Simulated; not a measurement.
# Al3GaN4: properties of a relaxed candidate, part 2 of 2

The task, for Al3GaN4: get its elastic tensor and locate the band edges and the effective masses.

DFT PBE, scalar-relativistic, plane waves, PAW.

**4. Levels beside the edges**

The input, input.yaml:

```yaml
crystal:
  lattice:
    - [3.1512759094, -2.89e-08, 0.0]
    - [-1.5756379297, 2.7290850063, 0.0]
    - [0.0, 0.0, 10.1616928]
  atoms:
    - { symbol: Al, position: [0.6666666667, 0.3333333333, 0.002211] }
    - { symbol: Al, position: [0.6666666667, 0.3333333333, 0.494728] }
    - { symbol: Al, position: [0.0, 0.0, 0.248656] }
    - { symbol: Ga, position: [0.0, 0.0, 0.749394] }
    - { symbol: "N", position: [0.6666666667, 0.3333333333, 0.19042] }
    - { symbol: "N", position: [0.6666666667, 0.3333333333, 0.682858] }
    - { symbol: "N", position: [0.0, 0.0, 0.436746] }
    - { symbol: "N", position: [0.0, 0.0, 0.944987] }
basis:
  ecutwfc: 420
kpoints:
  mp_grid: { grid: [12, 12, 4] }
hamiltonian:
  xc: pbe
scf:
  occupations: { method: gaussian, width: 0.02 }
output:
  forces: false
  stress: false
  eigenvalues: true
  eigenstates:
    kpoints:
      - [0.0, 0.0, 0.0]
      - [0.010030823, -0.005015411, 0.0]
      - [-0.010030823, 0.005015411, 0.0]
      - [0.0, 0.008686947, 0.0]
      - [0.0, -0.008686947, 0.0]
      - [0.0, 0.0, 0.032345673]
      - [0.0, 0.0, -0.032345673]
      - [0.007092863, 0.002596168, 0.0]
      - [-0.007092863, -0.002596168, 0.0]
      - [0.007092863, -0.003546431, 0.022871845]
      - [-0.007092863, 0.003546431, -0.022871845]
      - [0.0, 0.006142599, 0.022871845]
      - [0.0, -0.006142599, -0.022871845]
      - [0.005791298, 0.002119762, 0.018674783]
      - [-0.005791298, -0.002119762, -0.018674783]
      - [0.0, 0.0, 0.0]
      - [0.010030823, -0.005015411, 0.0]
      - [-0.010030823, 0.005015411, 0.0]
      - [0.0, 0.008686947, 0.0]
      - [0.0, -0.008686947, 0.0]
      - [0.0, 0.0, 0.032345673]
      - [0.0, 0.0, -0.032345673]
      - [0.007092863, 0.002596168, 0.0]
      - [-0.007092863, -0.002596168, 0.0]
      - [0.007092863, -0.003546431, 0.022871845]
      - [-0.007092863, 0.003546431, -0.022871845]
      - [0.0, 0.006142599, 0.022871845]
      - [0.0, -0.006142599, -0.022871845]
      - [0.005791298, 0.002119762, 0.018674783]
      - [-0.005791298, -0.002119762, -0.018674783]
    e_range: [-4.668496, 4.668496]
checkpoint:
  read: start.run
  write: ck
  compress: false
  write_wavefunctions: false
  write_every: 100000
```

Started as:

```sh
> dft run input.yaml --threads 4 --pin off --max-ram 8192MiB --backend cpu --events-out ev --progress --plain --runs-dir out
```

Standard output:

```text
Warning: checkpoint.read: basis.xc_grid differs: saved 2, current 1 (points along each axis for each point of the dense box; where the key is left out runs that use forces, runs that use the stress, dielectric runs by a finite field, finite-displacement phonons, runs of phonons.displacement_patterns under a GGA or a meta-GGA, phonons by method: dfpt, dielectric runs by the response, runs on support functions, runs on PAW files under a meta-GGA or a hybrid on one, runs at kind: all_electron or under a hybrid on a GGA, runs under a text's formulas of a gradient, and runs on PAW files that evaluate rPW86 or Becke's exchange or LYP's correlation can take a finer level, which can go by the root key accuracy; a number is taken as typed: the saved number, typed, holds this deck to the state's level, where the deck is accepted there); the SCF iterates at this deck's level from the saved density; a trajectory continued from that state goes on on another energy surface; basis.xc_grid: 2, typed and accepted, keeps it on the saved one
Warning: RAYON_NUM_THREADS=4 ignored (pool sized by the plan → 4); use --threads N
Engine: dft, aarch64-unknown-linux-gnu
Pseudopotentials: kind: paw
Pseudopotential: Al, paw, valence charge 3, recommended cutoff 420 eV (normal), Al.paw
Pseudopotential: Ga, paw, valence charge 13, recommended cutoff 420 eV (normal), Ga.paw
Pseudopotential: N, paw, valence charge 5, recommended cutoff 420 eV (normal), N.paw
Functional definition: PBE
  parameter kappa = 0.804
  parameter beta = 0.06672455060314922
  exchange = pbe_x(kappa = kappa, mu = beta*pi^2/3)
  correlation = pbe_c(beta = beta)
Crystal: 8 atoms, lattice volume = 87.392 Å³
Basis set: ecut = 420 eV, 1677 PW (Γ)
Bands: 29, of which v1, the nominal top of the filled ones, is band 21 counted from 1 (20 counted from 0)
Symmetry: 6 space group operations
Space group: P3m1 (ITA 156), of the structure as read, at distance tolerance 4.4e-5 Å
k-points: 69 of 576 (time reversal used)
Non-local potential: Al, projectors of the file, l = 0: 2, l = 1: 2, l = 2: 1
Non-local potential: Ga, projectors of the file, l = 0: 2, l = 1: 2, l = 2: 3, l = 3: 1
Non-local potential: N, projectors of the file, l = 0: 2, l = 1: 2, l = 2: 1
PAW form: soft (Blöchl's): semilocal exchange-correlation on the pseudo side does not see the compensation charge
PAW one-centre angular grid: Al, 110 points (default); XC on 64 Gauss nodes
PAW one-centre angular grid: Ga, 590 points (default); XC on 64 Gauss nodes
PAW one-centre angular grid: N, 110 points (default); XC on 64 Gauss nodes
Initial density: read from a saved state, or passed on in memory by an earlier SCF of this step, an earlier step, the calling program or the single point that the run made first
Initial wavefunctions: pseudopotential atomic-orbital guess
Functional: x = pbe(κ = 0.804, μ = 0.2195149727645171), c = pbe(β = 0.06672455060314922)
iter 1 solved again at ethr=4.68e-8 eV; its pass at ethr=3.10e-3 eV (dr2=1.97e-5 eV) is discarded
SCF iter   1: F=—  HF=-6940.630004 eV  |F-HF|=—  |Δ(HF+E_count)|=         —  Δρ=8.01e-6  dr2=6.06e-8  ethr=4.68e-8  ⟨swp⟩=3.0  Hψ=15784  notcnv=0
preconditioner: auto → Resta (q_TF=auto, 2.415 Å⁻¹)  ε∞=4.1  [insulator: Δε(μ)=3.169 eV  Ē_g=14.563 eV  σ=0.020 eV  W_gap=1.00  n_scr=24 (ndim 8)  ℏωp=25.7 eV  f_vac=0.000  D(μ)=0.00/eV (n_scr^D=0)  ε∞_Penn≈4.1]
iter 2 did not close the SCF: its close was put off for the readings that it lacked (scf_convergence_deferred on its scf_iter line)
SCF iter   2: F=-6940.630004 eV  HF=-6940.630004 eV  |F-HF|=1.01e-8  |Δ(HF+E_count)|=   4.04e-9  Δρ=4.50e-6  dr2=2.30e-8  ethr=1.44e-10  ⟨swp⟩=1.6  Hψ=2155  notcnv=0
iter 3 did not close the SCF: its close was put off for the readings that it lacked (scf_convergence_deferred on its scf_iter line)
SCF iter   3: F=-6940.630004 eV  HF=-6940.630004 eV  |F-HF|=5.91e-10  |Δ(HF+E_count)|=  1.62e-10  Δρ=6.92e-7  dr2=8.46e-10  ethr=5.47e-11  ⟨swp⟩=2.5  Hψ=2993  notcnv=0
iter 4 did not close the SCF: its close was put off for the readings that it lacked (scf_convergence_deferred on its scf_iter line)
SCF iter   4: F=-6940.630004 eV  HF=-6940.630004 eV  |F-HF|=2.89e-10  |Δ(HF+E_count)|=  1.06e-10  Δρ=4.20e-7  dr2=1.42e-10  ethr=2.01e-12  ⟨swp⟩=2.0  Hψ=3434  notcnv=0
iter 5 did not close the SCF: its close was put off for the readings that it lacked (scf_convergence_deferred on its scf_iter line)
SCF iter   5: F=-6940.630004 eV  HF=-6940.630004 eV  |F-HF|=1.91e-11  |Δ(HF+E_count)|=  1.04e-10  Δρ=1.64e-7  dr2=2.28e-11  ethr=1.00e-12  ⟨swp⟩=2.0  Hψ=2593  notcnv=0
SCF iter   6: F=-6940.630004 eV  HF=-6940.630004 eV  |F-HF|=2.73e-12  |Δ(HF+E_count)|=  6.37e-12  Δρ=3.75e-8  dr2=1.29e-12  ethr=1.00e-12  ⟨swp⟩=1.0  Hψ=4278  notcnv=0
SCF 1 converged in 6 iterations: F = -6940.630004 eV  dr2 = 1.29e-12
NSCF: frozen V_eff on 30 k-points
SCF converged after 6 iterations
Free energy (F): -6940.630004 eV
Harris-Foulkes:  -6940.630004 eV  (|F-HF|=2.73e-12)
Internal energy: -6940.630004 eV  (E = F + TS)
E sigma→0 (E₀):  -6940.630004 eV
Fermi energy:    9.301926 eV
--- Per-component energies (eV) ---
  E_band       = 18.767072
  E_kinetic    = 721.868308
  E_local      = -3817.278934  (includes V_loc(G=0)·N_el)
  E_nonlocal   = 639.996820
  E_hartree    = 1718.831393
  E_xc         = -433.289093
  E_vxc        = -456.719394  (∫ρ·V_xc dr)
  E_paw        = -3905.368696  (= ΣΔE_a)
  E_vpaw       = -506.762857  (= ΣTr[D̂ρ^β])
  E_aug_tail   = 0.000341  (compensation charges beyond the density's cutoff)
  E_ewald      = -1865.390144
  E_smearing   = -0.000000  (= −TS)
  E_closure    = -0.000000  (closes the sum)
  Σ components = -6940.630004   (vs F -6940.630004, Δ=0.00e0)
--- Band table (eV; the first three rows and the last of 69) ---
  k-point 0: bands = ["-7.6988", "-7.1125", "-6.7613", "-6.0027", "-5.4209", "-5.4209", "-5.1613", "-5.1613", "-4.6535", "1.3974", "3.8932", "4.4135", "6.5917", "6.5917", "6.8821", "6.8821", "7.0541", "7.0541", "7.5474", "7.7176", "7.7176", "10.8861", "12.9514", "13.4781", "13.7515", "16.8532", "17.3954", "17.7692", "18.2996"]
  k-point 1: bands = ["-7.6536", "-7.2502", "-6.6711", "-5.9626", "-5.4210", "-5.4210", "-5.1613", "-5.1613", "-4.7047", "1.6016", "3.1303", "5.2453", "6.6067", "6.6067", "6.8353", "6.8353", "7.0900", "7.0900", "7.1730", "7.7131", "7.7131", "11.1858", "12.6667", "13.4533", "13.8317", "16.8521", "17.5482", "17.8854", "18.2340"]
  k-point 2: bands = ["-7.5750", "-7.3916", "-6.6127", "-5.9164", "-5.4209", "-5.4209", "-5.1613", "-5.1613", "-4.7595", "1.9881", "2.4949", "6.1058", "6.4747", "6.6262", "6.6262", "6.7930", "6.7930", "7.1176", "7.1176", "7.7087", "7.7087", "11.6167", "12.2510", "13.4591", "13.8663", "16.8931", "17.5188", "18.1807", "18.1807"]
  k-point 68: bands = ["-6.7431", "-5.9486", "-5.3273", "-5.2340", "-5.1822", "-5.1816", "-5.1087", "-4.5161", "-3.4999", "2.1346", "2.9745", "3.0466", "3.0579", "3.0650", "3.2023", "4.5913", "4.6921", "5.8447", "5.8936", "5.9575", "6.0362", "13.2993", "13.5401", "14.8252", "15.4799", "15.6095", "15.8945", "15.9399", "16.4126"]
```

It took 5.1 s on 4 threads of Arm Neoverse V2, shared host; peak memory 0.44 GiB.

The search puts the valence top at k = (0.000, 0.000, 0.000) and the conduction bottom at (0.000, 0.000, 0.000), 3.17 eV apart.

Curvature masses (electron masses; step 0.02 1/Å; n/a where the band is flat or the point is no extremum):

| carrier | band | x | y | z | [110] | [101] | [011] | [111] |
| --- | --- | --- | --- | --- | --- | --- | --- | --- |
| hole | 21 | 1.51 | 1.52 | 7.73 | 1.51 | 2.68 | 2.55 | 2.13 |
| hole | 20 | 0.27 | 0.27 | 7.73 | 0.27 | 0.52 | 0.52 | 0.39 |
| electron | 22 | 0.26 | 0.26 | 0.26 | 0.26 | 0.26 | 0.26 | 0.26 |

Spin-orbit coupling is left out. With atoms this heavy it can split or remix the bands at the edges, so these masses can change.

**5. Summary of results**

This closing draws on all 2 parts.

```
                                                quantity                                         value
                             C11, C12, C44 (relaxed-ion)                             360, 124, 103 GPa
                             C33, C13, C66 (relaxed-ion)                              360, 92, 118 GPa
                            B, G, E (Hill) (relaxed-ion)                             188, 116, 288 GPa
                             Poisson ratio (relaxed-ion)                                          0.24
                                       Debye temperature                                         808 K
largest piezoelectric component e, in size (relaxed-ion)                                     1.19 C/m²
                                       gap over the zone                               3.17 eV, direct
           valence top, conduction bottom (fractional k)  (0.000, 0.000, 0.000), (0.000, 0.000, 0.000)
                                             hole masses  0.27 to 7.73 m0 along the directions sampled
                                         electron masses  0.26 to 0.26 m0 along the directions sampled
```

In words: The tensor is positive definite (least eigenvalue 103 GPa), so the crystal resists every homogeneous strain. By Pugh's rule of thumb B/G = 1.63 (under 1.75) points to a brittle solid; Young's modulus ranges from about 268 to 325 GPa with direction. Lacking a centre of inversion, it is piezoelectric, with |d| up to 4.3 pC/N. Electron masses come out at 0.26 and hole masses at 0.27 to 7.73 m0. These cover the sampled directions only.
